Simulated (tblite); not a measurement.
**BSiH4ClO2 (SMILES OB(Cl)O[SiH3]) at 3 levels**

Aim: a comparison of 3 runs (GFN2-xTB, GFN1-xTB) of BSiH4ClO2. Input form: a Python script.

The calculation is run with tblite 0.8.0.

6 further runs of the same task are left out: 1 that didn't finish, 5 set aside as unsound or not needed.

## (1) Starting point

The species is BSiH4ClO2 (9 atoms), meant as a singlet with charge 0. SMILES: `OB(Cl)O[SiH3]`. The coordinates come from a PBE0-D4/def2-TZVP relaxation. This is one conformer, not always the lowest.

Bond lengths: O1–B2 1.356 Å, B2–Cl3 1.775 Å, B2–O4 1.343 Å, O4–Si5 1.659 Å, O1–H6 0.960 Å, Si5–H7 1.480 Å, Si5–H8 1.483 Å, Si5–H9 1.483 Å. Some angles: O1–B2–Cl3 120.2°, O1–B2–O4 120.7°, Cl3–B2–O4 119.1°, B2–O4–Si5 131.7°, B2–O1–H6 113.7°, O4–Si5–H7 106.2°, O4–Si5–H8 110.0°, O4–Si5–H9 110.0°, H7–Si5–H8 110.2°, H7–Si5–H9 110.2°.

## (2) Energy and one-electron properties at GFN2-xTB (run 1)

File geom.xyz:

```xyz
9

O     -1.488800     0.491100     0.723100
B     -0.230000     0.993200     0.686000
Cl     0.150700     2.510600     1.524900
O      0.744500     0.354700     0.017900
Si     0.741000    -1.054400    -0.858000
H     -2.103900     1.027600     1.228100
H      2.126200    -1.243000    -1.344100
H     -0.193300    -0.936400    -2.003700
H      0.342200    -2.189700     0.008800
```

File script.py:

```python
import json
import numpy as np
from tblite.interface import Calculator
from tblite.interface import symbols_to_numbers

symbols = list(map(str, np.loadtxt("geom.xyz", skiprows=2, usecols=0, dtype=str, ndmin=1)))
numbers = np.array(symbols_to_numbers(symbols))
positions = np.loadtxt("geom.xyz", skiprows=2, usecols=(1, 2, 3), ndmin=2) / 0.52917721

tb = Calculator("GFN2-xTB", numbers, positions, charge=0, uhf=0)
tb.set("verbosity", 0)
tb.set("accuracy", 0.01)
tb.add("bond-orders")
tb.add("molecular-multipoles")
wfn = tb.singlepoint()

thr = 0.1
print(f"Total energy: {wfn.get('energy') * 627.5095:.8f} kcal/mol")
eps = np.atleast_2d(wfn.get("orbital-energies")) * 27.211386
occ = np.atleast_2d(wfn.get("orbital-occupations"))
filled = occ.sum(axis=0) if eps.shape[0] == 1 else occ[0]
homo = np.nonzero(filled > 0.5)[0].max()
print("  MO   occupation   energy/eV")
for i in range(max(0, homo - 4), min(eps.shape[1], homo + 5)):
    print(f"{i + 1:4d} {filled[i]:10.4f} {eps[0, i]:12.4f}")
mu = wfn.get("dipole") * 2.541746
print(f"|mu|: {np.linalg.norm(mu):.4f} D, components " + " ".join(f"{c:.4f}" for c in mu))
q = wfn.get("charges")
print("atom     charge    atomic energy/Eh")
for i, (s, e) in enumerate(zip(symbols, wfn.get("energies"))):
    print(f"{s:<2}{i + 1:<3} {q[i]:9.4f} {e:14.6f}")
bo = wfn.get("bond-orders")
bo = bo[..., 0] if bo.ndim == 3 else bo
print("Wiberg-Mayer bond orders above {}:".format(thr))
for i in range(len(symbols)):
    for k in range(i):
        if bo[i, k] > thr:
            print(f"  {symbols[k]}{k + 1}-{symbols[i]}{i + 1}  {bo[i, k]:.3f}")
print("traceless quadrupole (xx xy yy xz yz zz, e bohr^2):", np.round(wfn.get("quadrupole"), 4))
out = {k: np.asarray(wfn.get(k)).tolist() for k in ("energy", "gradient", "charges", "dipole", "orbital-energies", "orbital-occupations", "bond-orders", "energies", "quadrupole")}
out.update(symbols=symbols, positions=(positions * 0.529177210903).tolist())
json.dump(out, open("results.json", "w"))
```

Launch:

```bash
$ python script.py
```

Standard output:

```text
Total energy: -11213.39523319 kcal/mol
  MO   occupation   energy/eV
  11     2.0000     -12.5297
  12     2.0000     -11.9348
  13     2.0000     -11.8112
  14     2.0000     -11.7335
  15     2.0000     -11.6386
  16     0.0000      -5.8062
  17     0.0000      -5.3504
  18     0.0000      -4.9683
  19     0.0000      -4.5444
|mu|: 2.1358 D, components -1.3796 -1.5282 -0.5683
atom     charge    atomic energy/Eh
O 1     -0.4656      -4.149121
B 2      0.5419      -1.302337
Cl3     -0.3073      -4.669287
O 4     -0.4249      -4.109862
Si5      0.5317      -1.752965
H 6      0.3317      -0.407434
H 7     -0.0688      -0.492806
H 8     -0.0693      -0.492927
H 9     -0.0693      -0.492942
Wiberg-Mayer bond orders above 0.1:
  O1-B2  1.196
  B2-Cl3  0.945
  B2-O4  1.210
  O4-Si5  0.952
  O1-H6  0.870
  Si5-H7  0.896
  Si5-H8  0.896
  Si5-H9  0.896
traceless quadrupole (xx xy yy xz yz zz, e bohr^2): [ 4.0748 -8.6378 -5.5575 -6.0164 -9.5026  1.4827]
```

Wall time 0.14 s (1 thread of Intel Xeon Platinum 8488C (Sapphire Rapids), shared host).

Atomic charges (e):

| atom | Mulliken |
| --- | --- |
| O1 | -0.466 |
| B2 | +0.542 |
| Cl3 | -0.307 |
| O4 | -0.425 |
| Si5 | +0.532 |
| H6 | +0.332 |
| H7 | -0.069 |
| H8 | -0.069 |
| H9 | -0.069 |

## (3) Energy and one-electron properties at GFN2-xTB (ALPB phenol) (run 2)

File calc.py:

```python
# GFN2-xTB spin-state energies
import json
import numpy as np
from tblite.interface import Calculator

symbols = ["O", "B", "Cl", "O", "Si", "H", "H", "H", "H"]
numbers = np.array([8, 5, 17, 8, 14, 1, 1, 1, 1])
positions = np.array([  # bohr
    [-2.813424, 0.928044, 1.366461],
    [-0.434637, 1.876876, 1.296352],
    [0.284782, 4.744346, 2.881643],
    [1.406901, 0.670286, 0.033826],
    [1.400287, -1.992527, -1.621385],
    [-3.975795, 1.941883, 2.320773],
    [4.017936, -2.348930, -2.539981],
    [-0.365284, -1.769540, -3.786444],
    [0.646664, -4.137933, 0.016630],
])

def run(charge, uhf):
    xtb = Calculator("GFN2-xTB", numbers, positions, charge=charge, uhf=uhf)
    xtb.add("spin-polarization", 1.0)
    xtb.add("alpb-solvation", "phenol")
    return xtb.singlepoint()

states = [[0, 0], [0, 2], [0, 4], [0, 6]]  # charge, unpaired electrons
runs = [run(q, n) for q, n in states]
e = np.array([x.get('energy') for x in runs])
for (q, n), x in zip(states, e):
    print(f"charge {q:+d}, {n} unpaired: E = {x:.8f} Eh, relative {(x - e[0]) * 627.5095:.4f} kcal/mol")
out = {k: np.asarray(runs[0].get(k)).tolist() for k in ("energy", "gradient", "charges", "dipole", "orbital-energies", "orbital-occupations")}
out.update(symbols=symbols, positions=(positions * 0.529177210903).tolist(), state_energies=e.tolist(), state_charges=[x.get("charges").tolist() for x in runs])
json.dump(out, open("results.json", "w"))
```

Launch:

```bash
$ python calc.py
```

Standard output:

```text
------------------------------------------------------------
  cycle        total energy    energy error   density error
------------------------------------------------------------
      1     -17.51119717707  -1.7594079E+01   2.5818289E-01
      2     -17.85101855104  -3.3982137E-01   1.5298116E-01
      3     -17.85754045915  -6.5219081E-03   5.9767708E-02
      4     -17.86899706749  -1.1456608E-02   4.0412720E-02
      5     -17.87477406089  -5.7769934E-03   2.3151673E-02
      6     -17.87585288060  -1.0788197E-03   6.3417178E-03
[... 6 lines of this table left out ...]
     13     -17.87589326004  -7.0350389E-08   6.2010418E-05
     14     -17.87589331035  -5.0317105E-08   1.3570345E-05
------------------------------------------------------------

 total:                                   0.008 sec
------------------------------------------------------------
  cycle        total energy    energy error   density error
------------------------------------------------------------
      1     -17.34859548008  -1.7431477E+01   3.0233014E-01
      2     -17.31118629450   3.7409186E-02   2.9331462E-01
      3     -17.54086506127  -2.2967877E-01   1.8330907E-01
      4     -17.60430250314  -6.3437442E-02   1.7039282E-01
      5     -17.63034587556  -2.6043372E-02   1.2881825E-01
      6     -17.65816667744  -2.7820802E-02   1.1960596E-01
[... 38 lines of this table left out ...]
     45     -17.66328273407   4.9821303E-09   7.3759473E-05
     46     -17.66328273968  -5.6093619E-09   1.3566324E-05
------------------------------------------------------------

 total:                                   0.027 sec
------------------------------------------------------------
  cycle        total energy    energy error   density error
------------------------------------------------------------
      1     -17.23551595072  -1.7318398E+01   3.1632351E-01
      2     -17.37612462090  -1.4060867E-01   2.2532332E-01
      3     -17.35544345177   2.0681169E-02   1.6224939E-01
      4     -17.33337539245   2.2068059E-02   1.7904159E-01
      5     -17.43457429223  -1.0119890E-01   1.1436284E-01
      6     -17.42452229262   1.0052000E-02   1.1770872E-01
[... 12 lines of this table left out ...]
     19     -17.45368028917  -1.8129214E-09   2.8310450E-05
     20     -17.45368029068  -1.5088482E-09   6.3877945E-06
------------------------------------------------------------

 total:                                   0.011 sec
------------------------------------------------------------
  cycle        total energy    energy error   density error
------------------------------------------------------------
      1     -16.96061000342  -1.7043492E+01   3.8852760E-01
      2     -17.03369399257  -7.3083989E-02   2.2850944E-01
      3     -16.92275436608   1.1093963E-01   2.6779481E-01
      4     -17.12331337222  -2.0055901E-01   1.2169619E-01
      5     -17.11272129094   1.0592081E-02   1.4655647E-01
      6     -17.15559561224  -4.2874321E-02   7.8137560E-02
[... 11 lines of this table left out ...]
     18     -17.16507187867  -1.7094271E-07   5.6165629E-05
     19     -17.16507188265  -3.9811958E-09   1.6722993E-05
------------------------------------------------------------

 total:                                   0.010 sec
charge +0, 0 unpaired: E = -17.87589331 Eh, relative 0.0000 kcal/mol
charge +0, 2 unpaired: E = -17.66328274 Eh, relative 133.4152 kcal/mol
charge +0, 4 unpaired: E = -17.45368029 Eh, relative 264.9427 kcal/mol
charge +0, 6 unpaired: E = -17.16507188 Eh, relative 446.0472 kcal/mol
```

Run time: 0.18 s. Hardware: 1 thread of Intel Xeon Platinum 8488C (Sapphire Rapids), shared host.

Atomic charges (e):

| atom | Mulliken |
| --- | --- |
| O1 | -0.473 |
| B2 | +0.547 |
| Cl3 | -0.350 |
| O4 | -0.443 |
| Si5 | +0.532 |
| H6 | +0.346 |
| H7 | -0.053 |
| H8 | -0.053 |
| H9 | -0.053 |

## (4) Energy and forces at GFN1-xTB (run 3)

File calc.py:

```python
# GFN1-xTB energy and gradient
import json
import numpy as np
from tblite.interface import Calculator

symbols = ["O", "B", "Cl", "O", "Si", "H", "H", "H", "H"]
numbers = np.array([8, 5, 17, 8, 14, 1, 1, 1, 1])
positions = np.array([  # bohr
    [-2.813424, 0.928044, 1.366461],
    [-0.434637, 1.876876, 1.296352],
    [0.284782, 4.744346, 2.881643],
    [1.406901, 0.670286, 0.033826],
    [1.400287, -1.992527, -1.621385],
    [-3.975795, 1.941883, 2.320773],
    [4.017936, -2.348930, -2.539981],
    [-0.365284, -1.769540, -3.786444],
    [0.646664, -4.137933, 0.016630],
])

tb = Calculator("GFN1-xTB", numbers, positions, charge=0, uhf=0)
result = tb.singlepoint()

print(f"Total energy: {result.get('energy') * 627.5095:.8f} kcal/mol")
eps = np.atleast_2d(result.get("orbital-energies")) * 27.211386
occ = np.atleast_2d(result.get("orbital-occupations"))
filled = occ.sum(axis=0) if eps.shape[0] == 1 else occ[0]
homo = np.nonzero(filled > 0.5)[0].max()
print(f"HOMO {eps[0, homo]:.4f} eV")
if homo + 1 < eps.shape[1]:
    print(f"LUMO {eps[0, homo + 1]:.4f} eV, gap {eps[0, homo + 1] - eps[0, homo]:.4f} eV")
mu = result.get("dipole") * 2.541746
print(f"Dipole moment: {np.linalg.norm(mu):.4f} D, components " + " ".join(f"{c:.4f}" for c in mu))
q = result.get("charges")
g = result.get("gradient")
print("atom     charge      dE/dx        dE/dy        dE/dz   (Eh/bohr)")
for i, s in enumerate(symbols):
    print(f"{s:<2}{i + 1:<3} {q[i]:9.4f} {g[i, 0]:12.7f} {g[i, 1]:12.7f} {g[i, 2]:12.7f}")
print(f"gradient norm {np.linalg.norm(g):.6f} Eh/bohr")
out = {k: np.asarray(result.get(k)).tolist() for k in ("energy", "gradient", "charges", "dipole", "orbital-energies", "orbital-occupations")}
out.update(symbols=symbols, positions=(positions * 0.529177210903).tolist())
json.dump(out, open("results.json", "w"))
```

Launch:

```bash
$ python calc.py
```

Standard output:

```text
------------------------------------------------------------
  cycle        total energy    energy error   density error
------------------------------------------------------------
      1     -19.04476981643  -1.9151461E+01   5.9774853E-01
      2     -19.28235407922  -2.3758426E-01   2.8857451E-01
      3     -19.28677026919  -4.4161900E-03   1.1684789E-01
      4     -19.28618375079   5.8651840E-04   4.5400158E-02
      5     -19.29069355959  -4.5098088E-03   4.3059887E-03
      6     -19.29070070636  -7.1467703E-06   1.3250782E-03
      7     -19.29070295273  -2.2463703E-06   1.4895904E-04
      8     -19.29070297635  -2.3615812E-08   7.5926904E-05
      9     -19.29070298601  -9.6586668E-09   2.3305527E-05
     10     -19.29070298650  -4.9669779E-10   1.2773657E-05
------------------------------------------------------------

 total:                                   0.005 sec
Total energy: -12105.09938571 kcal/mol
HOMO -12.4522 eV
LUMO -5.7384 eV, gap 6.7138 eV
Dipole moment: 1.9910 D, components -1.9269 -0.0616 0.4971
atom     charge      dE/dx        dE/dy        dE/dz   (Eh/bohr)
O 1     -0.5485   -0.0033674   -0.0052551   -0.0023350
B 2      0.6626    0.0059663   -0.0144966   -0.0106740
Cl3     -0.2457    0.0017737    0.0012104    0.0002616
O 4     -0.4177   -0.0015667    0.0240999    0.0154218
Si5      0.3919   -0.0067258    0.0049594    0.0049797
H 6      0.3593    0.0036315    0.0019631    0.0002115
H 7     -0.0665    0.0096499   -0.0030554   -0.0044754
H 8     -0.0678   -0.0066975    0.0000055   -0.0092802
H 9     -0.0677   -0.0026640   -0.0094311    0.0058900
gradient norm 0.041542 Eh/bohr
```

It took 0.12 s on 1 thread of Intel Xeon Platinum 8488C (Sapphire Rapids), shared host.

## (5) Overview of the runs

| run | level | accuracy | spin polarization | energy (Eh) | dipole moment (D) | HOMO energy (eV) | LUMO energy (eV) | wall time |
| --- | --- | --- | --- | --- | --- | --- | --- | --- |
| 1 | GFN2-xTB | 0.01 | – | -17.869682 | 2.14 | -11.64 | -5.81 | 0.14 s |
| 2 | GFN2-xTB (ALPB phenol) | – | 1 | -17.875893 | 2.52 | -11.69 | -5.99 | 0.18 s |
| 3 | GFN1-xTB | – | – | -19.290703 | 1.99 | -12.45 | -5.74 | 0.12 s |

## (6) Summary of results

```
                       quantity         value
            run 3: total energy  -19.29070 Eh
           run 3: dipole moment        1.99 D
             run 3: HOMO energy     -12.45 eV
             run 3: LUMO energy      -5.74 eV
           run 3: HOMO–LUMO gap       6.71 eV
run 3: largest force on an atom    1.473 eV/Å
```

**Reading.** The dipole moment (its size) runs from 1.99 D (GFN1-xTB) to 2.52 D (GFN2-xTB). The two ends differ in method and solvent. The HOMO–LUMO gap runs from 5.70 eV (GFN2-xTB) to 6.71 eV (GFN1-xTB). Force-field and semi-empirical energies have zeros of their own, so their totals don't compare. All runs together took 0.44 s, the longest 0.18 s.
